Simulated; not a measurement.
# ReS: energy against volume

This session on ReS sets out to follow energy and moments against volume.

Program: an electronic-structure code. Level of theory: DFT r2SCAN, scalar-relativistic, plane waves, PAW. These are calculated values, not measurements.

**1. The starting structure**

The structure is hexagonal, space group P6_3/mmc (No. 194). The conventional cell has a = 3.655 Å, b = 3.655 Å, c = 5.186 Å, α = 90.00°, β = 90.00°, γ = 120.00°. Re (site symmetry -3m) has 6 S at 2.48 Å and 2 Re at 2.59 Å in its first shell of neighbours. Around S (site symmetry -6m2) lie 6 Re at 2.48 Å.

As a file:

```cif
data_structure
_symmetry_space_group_name_H-M 'P6_3/mmc'
_symmetry_Int_Tables_number 194
_cell_length_a 3.6555
_cell_length_b 3.6555
_cell_length_c 5.1860
_cell_angle_alpha 90.000
_cell_angle_beta 90.000
_cell_angle_gamma 120.000
_cell_volume 60.01
loop_
_atom_site_label
_atom_site_type_symbol
_atom_site_symmetry_multiplicity
_atom_site_Wyckoff_symbol
_atom_site_fract_x
_atom_site_fract_y
_atom_site_fract_z
_atom_site_occupancy
Re1 Re 2 a 0.00000 0.00000 0.00000 1
S1 S 2 c 0.33333 0.66667 0.25000 1
```

It is the result of an earlier relaxation at this level (volume 15.00 Å³/atom; gap on the mesh: none (metal)).

The structure is invented: a known structure type filled with these elements, not a reported compound.

**2. V/V0 = 1.06, start: large parallel starting moments**

File input.yaml:

```yaml
crystal:
  lattice:
    - [3.7271500945, 0.0, 0.0]
    - [-1.8635750473, 3.2278066655, 0.0]
    - [0.0, 0.0, 5.2876947239]
  atoms:
    - { symbol: Re, position: [0.0, 0.0, 0.0], spin: 3.5 }
    - { symbol: Re, position: [0.0, 0.0, 0.5], spin: 3.5 }
    - { symbol: S, position: [0.3333333333, 0.6666666667, 0.25] }
    - { symbol: S, position: [0.6666666667, 0.3333333333, 0.75] }
basis:
  ecutwfc: 500
kpoints:
  mp_grid: { grid: [12, 12, 8] }
hamiltonian:
  xc: r2scan
scf:
  occupations: { method: gaussian, width: 0.1 }
output:
  forces: true
  stress: true
  eigenvalues: true
  populations: true
  write_density: true
  write_potential: true
  elf: true
  volumetric_format: npy
magnetization:
  spin_polarized: true
```

Command:

```console
dft run input.yaml --threads 1 --pin off --max-ram 2560MiB --backend cpu --events-out ev --progress --plain --runs-dir out
```

The log of the run, shortened:

```text
Warning: RAYON_NUM_THREADS=1 ignored (pool sized by the plan → 1); use --threads N
[...]
Pseudopotentials: kind: paw
Pseudopotential: Re, paw, valence charge 15, recommended cutoff 500 eV (meta_gga), Re.paw
Pseudopotential: S, paw, valence charge 6, recommended cutoff 500 eV (meta_gga), S.paw
Functional definition: r2SCAN
[...]
Crystal: 4 atoms, lattice volume = 63.614 Å³
Basis set: ecut = 500 eV, 1651 PW (Γ), exchange–correlation on 120×120×160 points (64 copies of the dense FFT grid, shifted against one another)
Bands: 30, of which v1, the nominal top of the filled ones, is band 21 counted from 1 (20 counted from 0)
Symmetry: 24 space group operations
Space group: P63/mmc (ITA 194), of the structure as read, at distance tolerance 4.0e-5 Å
Magnetic group: BNS 194.263 (UNI 1493), of the structure as read, at distance tolerance 4.0e-5 Å
k-points: 95 of 1152
[...]
Starting moments: Σ|m| = 7 μB on 2 of 4 sites
[...]
SCF iter   1: F=—  HF=-23568.075377 eV  |F-HF|=—  |Δ(HF+E_count)|=         —  Δρ=3.46e-2 (↑3.31e-2 ↓3.46e-2)  dr2=5.31e-1  dr2_τ=1.09e-1  dr2_m=4.63e-1  M=4.675 μB ∫|m|=4.889 μB  β_m=0.90  ethr=1.23e-3  ⟨swp⟩=2.4  Hψ=34504  notcnv=0
[...]
spin=Collinear: Kerker preconditioning applied to the charge; magnetization (m = ρ↑ − ρ↓) channel mixes plain (no charge-response kernel on spin).
[...]
SCF iter  24: F=-23571.636814 eV  HF=-23571.636814 eV  |F-HF|=2.91e-11  |Δ(HF+E_count)|=  5.06e-10  Δρ=1.45e-7 (↑8.88e-8 ↓1.45e-7)  dr2=3.19e-12  dr2_τ=5.21e-13  dr2_m=6.34e-12  M=-0.000 μB ∫|m|=0.000 μB  ethr=1.00e-12  ⟨swp⟩=6.0  Hψ=23773  notcnv=0
[...]
WARN: the starting moments were not kept: the SCF closed with an absolute magnetisation of 1.0e-5 μB, where they sum to 7 μB in size (2 sites). That is at most 0.1 of that sum. Measured as dr2_m measures the in/out step, that magnetisation stands 1.7e-11 eV from none, at or under the [...]
this state was not tested for a lower state beside it, because the mixer in use, unlike msr1, does not test its closes by its own steps (another_mixer; see scf.mixing.algorithm and scf.lower_state_search)
SCF converged after 24 iterations
Magnetization: -0.0000 μB (21.0000 up, 21.0000 down)
Absolute magnetization: 0.0000 μB (∫|ρ↑−ρ↓|, with the PAW one-centre terms)
Spin contamination: 0.0000 ħ² per cell (⟨S²⟩ above its minimum at these occupations)
Per-site moments (μB) at R_I (Å): [(-9.342273071127237e-7, 1.0417590514998554), (-9.342273071149413e-7, 1.0417590514998554), (-7.84846033866869e-7, 1.0417590514998554), (-7.848460338824498e-7, 1.0417590514998556)]
Free energy (F): -23571.636814 eV
[...]
E sigma→0 (E₀):  -23571.629916 eV
Entropy (-TS):   -0.013796 eV (-3.449 meV/atom)
Fermi energy:    16.362279 eV
[...]
--- Forces (eV/Å), atoms counted from 1 ---
  atom   1  Re    -0.00000000    -0.00000000    -0.00000000
  atom   2  Re     0.00000000    -0.00000000     0.00000000
  atom   3  S      0.00000000    -0.00000000     0.00000000
  atom   4  S     -0.00000000     0.00000000    -0.00000000
[...]
--- Stress (GPa, compression-positive) ---
       -9.757072      -0.000000      -0.000000
       -0.000000      -9.757072       0.000000
       -0.000000       0.000000     -14.372628
  P = ⅓ Tr σ = -11.2956 GPa (-112.956 kbar)
--- Band table (eV; the first three rows and the last of 190) ---
[...]
--- Löwdin populations: 4 sites ---
  site symbol       q [e]    m [muB]
     0     Re     14.7471    -0.0000
     1     Re     14.7471    -0.0000
     2      S      6.0472    -0.0000
     3      S      6.0472    -0.0000
  spilling = 0.009798 (of n_electrons = 42.000000)
```

It took 3.9 min on 1 thread of AMD EPYC (Zen 3), shared host; peak memory 0.77 GiB.

Per atom:

```
atom  Löwdin electrons
 Re1             14.75
 Re2             14.75
  S3              6.05
  S4              6.05
```

The Löwdin counts miss 0.41 of the 42 electrons, which the atomic orbitals do not span, so they are no charges.

Density in a lattice plane of the grid's cell (edges 3.73 and 5.29 Å, at 0.000 of the third edge), which holds Re.

Ten even steps from ' ' (0.15 e/Å³) to '@' (6.83 e/Å³):
```
@@@@**--..              ..--**@@
##**--..                  ..--**
::::..                      ..::
                                
                                
                                
--::..                      ..::
##**--..                  ..--**
@@@@**--..              ..--**@@
@@@@%%==..              ..==%%@@
@@@@**--..              ..--**@@
##**--..                  ..--**
--::..                      ..::
                                
                                
                                
::::..                      ..::
##**--..                  ..--**
@@@@**--..              ..--**@@
@@@@%%==..              ..==%%@@
```
Columns run along the first of these edges and rows up along the second, over one cell in 16 and 20 even steps from the bottom left corner. Atoms in the plane (fractional): Re at (0.00, 0.00), Re at (0.00, 0.50).

ELF in the same plane.

Values, 12 rows by 8 columns:
```
0.72 0.64 0.26 0.26 0.27 0.26 0.26 0.64
0.52 0.31 0.25 0.46 0.50 0.46 0.25 0.31
0.40 0.34 0.37 0.54 0.55 0.54 0.37 0.34
0.51 0.29 0.24 0.46 0.51 0.46 0.24 0.29
0.72 0.64 0.26 0.26 0.27 0.26 0.26 0.64
0.28 0.71 0.40 0.19 0.13 0.19 0.40 0.71
0.72 0.64 0.26 0.26 0.27 0.26 0.26 0.64
0.51 0.29 0.24 0.46 0.51 0.46 0.24 0.29
0.40 0.34 0.37 0.54 0.55 0.54 0.37 0.34
0.52 0.31 0.25 0.46 0.50 0.46 0.25 0.31
0.72 0.64 0.26 0.26 0.27 0.26 0.26 0.64
0.22 0.71 0.42 0.19 0.12 0.19 0.42 0.71
```
Columns run along the first of these edges and rows up along the second, over one cell in 8 and 12 even steps from the bottom left corner. Atoms in the plane (fractional): Re at (0.00, 0.00), Re at (0.00, 0.50).

Both are smooth fields of the valence electrons: close to the nuclei they are not physical.

The highest ELF values outside the cores: 0.86 on the S–Re line, 0.8 Å from S; 0.86 in the shell around S, 0.8 Å from S.

This run gives -5892.9075 eV/atom at zero smearing, pressure -11.30 GPa and no gap on the mesh. The moments have vanished. The log warns that the starting moments were lost; that the state wasn't tested for a lower one.

**3. V/V0 = 1.12, start: large parallel starting moments**

Changes to input.yaml since step 2:

```diff
@@ -2,5 +2,5 @@
   lattice:
-    - [3.7271500945, 0.0, 0.0]
-    - [-1.8635750473, 3.2278066655, 0.0]
-    - [0.0, 0.0, 5.2876947239]
+    - [3.7961870343, 0.0, 0.0]
+    - [-1.8980935172, 3.2875944092, 0.0]
+    - [0.0, 0.0, 5.3856371874]
   atoms:
@@ -23,6 +23,2 @@
   populations: true
-  write_density: true
-  write_potential: true
-  elf: true
-  volumetric_format: npy
 magnetization:
```

Command:

```console
dft run input.yaml --threads 1 --pin off --max-ram 2560MiB --backend cpu --events-out ev --progress --plain --runs-dir out
```

The log of the run, shortened:

```text
Warning: RAYON_NUM_THREADS=1 ignored (pool sized by the plan → 1); use --threads N
[...]
Pseudopotentials: kind: paw
Pseudopotential: Re, paw, valence charge 15, recommended cutoff 500 eV (meta_gga), Re.paw
Pseudopotential: S, paw, valence charge 6, recommended cutoff 500 eV (meta_gga), S.paw
Functional definition: r2SCAN
[...]
Crystal: 4 atoms, lattice volume = 67.214 Å³
Basis set: ecut = 500 eV, 1663 PW (Γ), exchange–correlation on 120×120×160 points (64 copies of the dense FFT grid, shifted against one another)
Bands: 30, of which v1, the nominal top of the filled ones, is band 21 counted from 1 (20 counted from 0)
Symmetry: 24 space group operations
Space group: P63/mmc (ITA 194), of the structure as read, at distance tolerance 4.1e-5 Å
Magnetic group: BNS 194.263 (UNI 1493), of the structure as read, at distance tolerance 4.1e-5 Å
k-points: 95 of 1152
[...]
Starting moments: Σ|m| = 7 μB on 2 of 4 sites
[...]
WARN: the starting moments were not kept: the SCF closed with an absolute magnetisation of 2.7e-5 μB, where they sum to 7 μB in size (2 sites). That is at most 0.1 of that sum. Measured as dr2_m measures the in/out step, that magnetisation stands 1.2e-10 eV from none, at or under the [...]
Per-site moments (μB) at R_I (Å): [(1.0231671395818459e-5, 1.0610552577440155), (1.0231671395805336e-5, 1.0610552577440155), (2.417107638006739e-7, 1.0610552577440155), (2.4171076393710757e-7, 1.0610552577440155)]
Free energy (F): -23571.288728 eV
[...]
E sigma→0 (E₀):  -23571.280665 eV
Entropy (-TS):   -0.016126 eV (-4.032 meV/atom)
Fermi energy:    15.234411 eV
[...]
--- Forces (eV/Å), atoms counted from 1 ---
  atom   1  Re     0.00000000     0.00000000     0.00000000
  atom   2  Re     0.00000000     0.00000000     0.00000000
  atom   3  S     -0.00000000    -0.00000000     0.00000000
  atom   4  S      0.00000000     0.00000000    -0.00000000
[...]
--- Stress (GPa, compression-positive) ---
      -16.548195      -0.000000      -0.000000
       -0.000000     -16.548195      -0.000000
       -0.000000       0.000000     -24.522541
  P = ⅓ Tr σ = -19.2063 GPa (-192.063 kbar)
--- Band table (eV; the first three rows and the last of 190) ---
[...]
--- Löwdin populations: 4 sites ---
  site symbol       q [e]    m [muB]
     0     Re     14.7104     0.0000
     1     Re     14.7104     0.0000
     2      S      6.0971     0.0000
     3      S      6.0971     0.0000
  spilling = 0.009168 (of n_electrons = 42.000000)
```

Wall time 3.9 min (1 thread of AMD EPYC (Zen 3), shared host); peak memory 0.78 GiB.

Read-out: -5892.8202 eV/atom at zero smearing, pressure -19.21 GPa and no gap on the mesh. The moments have vanished. The log warns that the starting moments were lost; that the state wasn't tested for a lower one.

**4. V/V0 = 1.2, start: large parallel starting moments**

Changes to input.yaml since step 3:

```diff
@@ -2,5 +2,5 @@
   lattice:
-    - [3.7961870343, 0.0, 0.0]
-    - [-1.8980935172, 3.2875944092, 0.0]
-    - [0.0, 0.0, 5.3856371874]
+    - [3.8845019398, 0.0, 0.0]
+    - [-1.9422509699, 3.3640773609, 0.0]
+    - [0.0, 0.0, 5.5109292331]
   atoms:
```

Command:

```console
dft run input.yaml --threads 1 --pin off --max-ram 2560MiB --backend cpu --events-out ev --progress --plain --runs-dir out
```

The log of the run, shortened:

```text
Warning: RAYON_NUM_THREADS=1 ignored (pool sized by the plan → 1); use --threads N
[...]
Pseudopotentials: kind: paw
Pseudopotential: Re, paw, valence charge 15, recommended cutoff 500 eV (meta_gga), Re.paw
Pseudopotential: S, paw, valence charge 6, recommended cutoff 500 eV (meta_gga), S.paw
Functional definition: r2SCAN
[...]
Crystal: 4 atoms, lattice volume = 72.016 Å³
Basis set: ecut = 500 eV, 1863 PW (Γ), exchange–correlation on 120×120×180 points (64 copies of the dense FFT grid, shifted against one another)
Bands: 30, of which v1, the nominal top of the filled ones, is band 21 counted from 1 (20 counted from 0)
Symmetry: 24 space group operations
Space group: P63/mmc (ITA 194), of the structure as read, at distance tolerance 4.2e-5 Å
Magnetic group: BNS 194.263 (UNI 1493), of the structure as read, at distance tolerance 4.2e-5 Å
k-points: 95 of 1152
[...]
Starting moments: Σ|m| = 7 μB on 2 of 4 sites
[...]
WARN: the starting moments were not kept: the SCF closed with an absolute magnetisation of 2.0e-4 μB, where they sum to 7 μB in size (2 sites). That is at most 0.1 of that sum. Measured as dr2_m measures the in/out step, that magnetisation stands 6.1e-9 eV from none, at or under the [...]
Per-site moments (μB) at R_I (Å): [(7.883570938538511e-5, 1.085739761953126), (7.88357093854049e-5, 1.085739761953126), (-4.879027701314517e-7, 1.085739761953126), (-4.879027701313001e-7, 1.0857397619531262)]
Free energy (F): -23570.601559 eV
[...]
E sigma→0 (E₀):  -23570.591628 eV
Entropy (-TS):   -0.019862 eV (-4.966 meV/atom)
Fermi energy:    13.888838 eV
[...]
--- Forces (eV/Å), atoms counted from 1 ---
  atom   1  Re     0.00000000     0.00000000    -0.00000000
  atom   2  Re     0.00000000    -0.00000000     0.00000000
  atom   3  S     -0.00000000     0.00000000     0.00000000
  atom   4  S      0.00000000    -0.00000000    -0.00000000
[...]
--- Stress (GPa, compression-positive) ---
      -22.405571       0.000000      -0.000000
        0.000000     -22.405571      -0.000000
       -0.000000      -0.000000     -33.404443
  P = ⅓ Tr σ = -26.0719 GPa (-260.719 kbar)
--- Band table (eV; the first three rows and the last of 190) ---
[...]
--- Löwdin populations: 4 sites ---
  site symbol       q [e]    m [muB]
     0     Re     14.6658     0.0001
     1     Re     14.6658     0.0001
     2      S      6.1575    -0.0000
     3      S      6.1575    -0.0000
  spilling = 0.008417 (of n_electrons = 42.000000)
```

Wall time 7 min (1 thread of AMD EPYC (Zen 3), shared host); peak memory 0.82 GiB.

This run gives -5892.6479 eV/atom at zero smearing, pressure -26.07 GPa and no gap on the mesh. The moments have vanished. The log warns that the starting moments were lost; that the state wasn't tested for a lower one.

[end of part 1 of 2]
